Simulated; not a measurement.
**GeClF2 radical: geometry optimisation**

The task: find the minimum of GeClF2 radical nearest to the start.

Program: an electronic-structure code. Level of theory: UKS r2SCAN0-D4/def2-SVP. These are calculated values, not measurements.

### Step 1. The starting structure

SMILES `[F][Ge]([F])[Cl]`, 4 atoms, charge 0, spin multiplicity 2.

Atoms are counted from 1 here; the program's logs count them from 0.

Bond lengths: F1–Ge2 1.756 Å, Ge2–F3 1.756 Å, Ge2–Cl4 2.186 Å. Angles: F1–Ge2–F3 104.3°, F1–Ge2–Cl4 108.4°, F3–Ge2–Cl4 108.4°.

Geometry (Å):

```xyz
4
ClF2Ge
F     0.95194    0.79116    1.12854
Ge   -0.29304   -0.20305    0.38997
F     0.58369   -1.56897   -0.28058
Cl   -1.18709    0.92055   -1.25823
```

### Step 2. Relaxation

input.yaml reads:

```yaml
crystal:
  periodic: [false, false, false]
  atoms:
    - { symbol: F, position_ang: [0.951938, 0.791163, 1.128535] }
    - { symbol: Ge, position_ang: [-0.293039, -0.203046, 0.389972] }
    - { symbol: F, position_ang: [0.583691, -1.56897, -0.280575] }
    - { symbol: Cl, position_ang: [-1.18709, 0.920553, -1.258232] }
magnetization:
  spin_polarized: true
  initial_magnetization: 1
basis:
  gaussian: { orbitals: def2-SVP }
hamiltonian:
  xc: { name: r2SCAN0 }
  dispersion: d4
output:
  forces: true
relax:
  f_tol: 0.003
  max_steps: 120
```

Started as:

```
> dft run input.yaml --threads 1 --pin off --max-ram 2560MiB --backend cpu --events-out ev --progress --plain --runs-dir out
```

The log of the run:

```text
Warning: RAYON_NUM_THREADS=1 ignored (pool sized by the plan → 1); use --threads N
The last accepted step is kept in <dir> (removed where the run ends without a failure and the disk answers)
Engine: dft, x86_64-unknown-linux-gnu
Functional definition: r2SCAN0
  parameter a = 0.25
  parameter k0 = 0.174
  parameter k1 = 0.065
  parameter a1 = 4.9479
  exchange = (1 - a)*r2scan_x(k0 = k0, k1 = k1, a1 = a1) + a*exact_x
  correlation = r2scan_c
782 factors; integrals over basis functions are off by at most 2.1e-4 eV
mean field evaluation 1: about -74453.2839 eV, gradient 3.1e1 eV
mean field evaluation 2: about -74446.8214 eV, gradient 5.5e1 eV
mean field evaluation 4: about -74456.6431 eV, gradient 1.7e0 eV
mean field evaluation 8: about -74456.6735 eV, gradient 1.2e-1 eV
mean field evaluation 16: about -74456.6735 eV, gradient 1.0e-4 eV
mean field -74456.67354365 eV, -2736.2322841830 hartree, gradient 4.6e-5 eV, S^2 0.754874; 0 other end points of the search recorded, 0 dependent functions left out
the calculation of the forces begins
reference -74456.67355014 eV, -2736.2322844217 hartree; 34, 33 occupied and 44, 45 virtual orbitals, 782 factors
relax step   1: F+E_penalty+E_count = -74456.69737423 eV  Δ(F+E_penalty+E_count) = +0.000e0 eV  max|allowed force component| = 9.496e-1 eV/Å  Δτ_max = 0.0000 Å  (31 SCF iters, accepted)
these checks for a lower state are left out or cut short: starts, cluster_reference, orbital_swaps, neighbouring_geometries, increment
782 factors; integrals over basis functions are off by at most 2.0e-4 eV
mean field -74456.72058345 eV, -2736.2340128640 hartree, gradient 2.0e-5 eV, S^2 0.754217; 0 other end points of the search recorded, 0 dependent functions left out
the calculation of the forces begins
reference -74456.72058998 eV, -2736.2340131038 hartree; 34, 33 occupied and 44, 45 virtual orbitals, 782 factors
relax step   2: F+E_penalty+E_count = -74456.74449957 eV  Δ(F+E_penalty+E_count) = -4.713e-2 eV  max|allowed force component| = 5.412e-1 eV/Å  Δτ_max = 0.0378 Å  (33 SCF iters, accepted)
these checks for a lower state are left out or cut short: starts, cluster_reference, orbital_swaps, neighbouring_geometries, increment
782 factors; integrals over basis functions are off by at most 2.3e-4 eV
mean field evaluation 32: about -74456.7277 eV, gradient 2.6e-5 eV
mean field -74456.72769695 eV, -2736.2342742802 hartree, gradient 2.6e-5 eV, S^2 0.753952; 0 other end points of the search recorded, 0 dependent functions left out
the calculation of the forces begins
reference -74456.72770353 eV, -2736.2342745219 hartree; 34, 33 occupied and 44, 45 virtual orbitals, 782 factors
relax step   3: F+E_penalty+E_count = -74456.75162490 eV  Δ(F+E_penalty+E_count) = -7.125e-3 eV  max|allowed force component| = 1.417e-1 eV/Å  Δτ_max = 0.0200 Å  (34 SCF iters, accepted)
these checks for a lower state are left out or cut short: starts, cluster_reference, orbital_swaps, neighbouring_geometries, increment
782 factors; integrals over basis functions are off by at most 2.2e-4 eV
mean field -74456.72885398 eV, -2736.2343168004 hartree, gradient 1.4e-5 eV, S^2 0.753985; 0 other end points of the search recorded, 0 dependent functions left out
the calculation of the forces begins
reference -74456.72886054 eV, -2736.2343170414 hartree; 34, 33 occupied and 44, 45 virtual orbitals, 782 factors
relax step   4: F+E_penalty+E_count = -74456.75280008 eV  Δ(F+E_penalty+E_count) = -1.175e-3 eV  max|allowed force component| = 1.537e-2 eV/Å  Δτ_max = 0.0143 Å  (35 SCF iters, accepted)
these checks for a lower state are left out or cut short: starts, cluster_reference, orbital_swaps, neighbouring_geometries, increment
782 factors; integrals over basis functions are off by at most 2.2e-4 eV
mean field -74456.72891281 eV, -2736.2343189621 hartree, gradient 1.1e-5 eV, S^2 0.753995; 0 other end points of the search recorded, 0 dependent functions left out
the calculation of the forces begins
reference -74456.72891937 eV, -2736.2343192032 hartree; 34, 33 occupied and 44, 45 virtual orbitals, 782 factors
relax step   5: F+E_penalty+E_count = -74456.75285400 eV  Δ(F+E_penalty+E_count) = -5.393e-5 eV  max|allowed force component| = 3.966e-3 eV/Å  Δτ_max = 0.0024 Å  (27 SCF iters, accepted)
these checks for a lower state are left out or cut short: starts, cluster_reference, orbital_swaps, neighbouring_geometries, increment
782 factors; integrals over basis functions are off by at most 2.2e-4 eV
mean field -74456.72891372 eV, -2736.2343189956 hartree, gradient 1.8e-5 eV, S^2 0.753997; 0 other end points of the search recorded, 0 dependent functions left out
the calculation of the forces begins
reference -74456.72892028 eV, -2736.2343192367 hartree; 34, 33 occupied and 44, 45 virtual orbitals, 782 factors
relax step   6: F+E_penalty+E_count = -74456.75285466 eV  Δ(F+E_penalty+E_count) = -6.606e-7 eV  max|allowed force component| = 3.670e-4 eV/Å  Δτ_max = 0.0002 Å  (22 SCF iters, accepted)
782 factors; integrals over basis functions are off by at most 2.2e-4 eV
mean field evaluation 64: about -74456.7289 eV, gradient 8.5e-4 eV
mean field -74456.72891372 eV, -2736.2343189956 hartree, gradient 1.8e-5 eV, S^2 0.753997; 1 other end points of the search recorded, 0 dependent functions left out
the calculation of the forces begins
reference -74456.72892028 eV, -2736.2343192367 hartree; 34, 33 occupied and 44, 45 virtual orbitals, 782 factors
Total energy: -74456.75286122 eV, -2736.2351990503 hartree
Atom 0 at     0.932758     0.773746     1.103195 Å, force    -0.000175     0.000128     0.000036 eV/Å
Atom 1 at    -0.288764    -0.200103     0.383918 Å, force     0.000367    -0.000082     0.000043 eV/Å
Atom 2 at     0.572520    -1.534878    -0.275191 Å, force    -0.000202    -0.000049    -0.000070 eV/Å
Atom 3 at    -1.161014     0.900936    -1.232223 Å, force     0.000011     0.000004    -0.000009 eV/Å
Dipole moment:    -0.372235    -0.054490     0.188546 e Å
```

Run time: 1.8 min. Hardware: 1 thread of Intel Xeon at 2.50GHz (Skylake/Cascade Lake), shared host; peak memory 0.28 GiB.

Energy and force along the way:

```tsv
step	energy from step 1 (eV)	largest force component (eV/Å)
1	0.0000	0.9496
2	-0.0471	0.5412
3	-0.0543	0.1417
4	-0.0554	0.0154
5	-0.0555	0.0040
6	-0.0555	0.0004
```

Bonds that changed most:

```tsv
bond	before (Å)	after (Å)	change (Å)
Ge2–Cl4	2.186	2.141	-0.045
Ge2–F3	1.756	1.720	-0.036
F1–Ge2	1.756	1.720	-0.036
```

### Step 3. What came out

| quantity | value |
| --- | --- |
| energy gained | 0.0555 eV |
| root mean square move | 0.033 Å |
| dipole moment | 2.02 D |

What this shows: Bond lengths: F1–Ge2 1.720 Å, Ge2–F3 1.720 Å, Ge2–Cl4 2.141 Å. Angles: F1–Ge2–F3 104.1°, F1–Ge2–Cl4 108.3°, F3–Ge2–Cl4 108.3°. No frequencies were computed here.
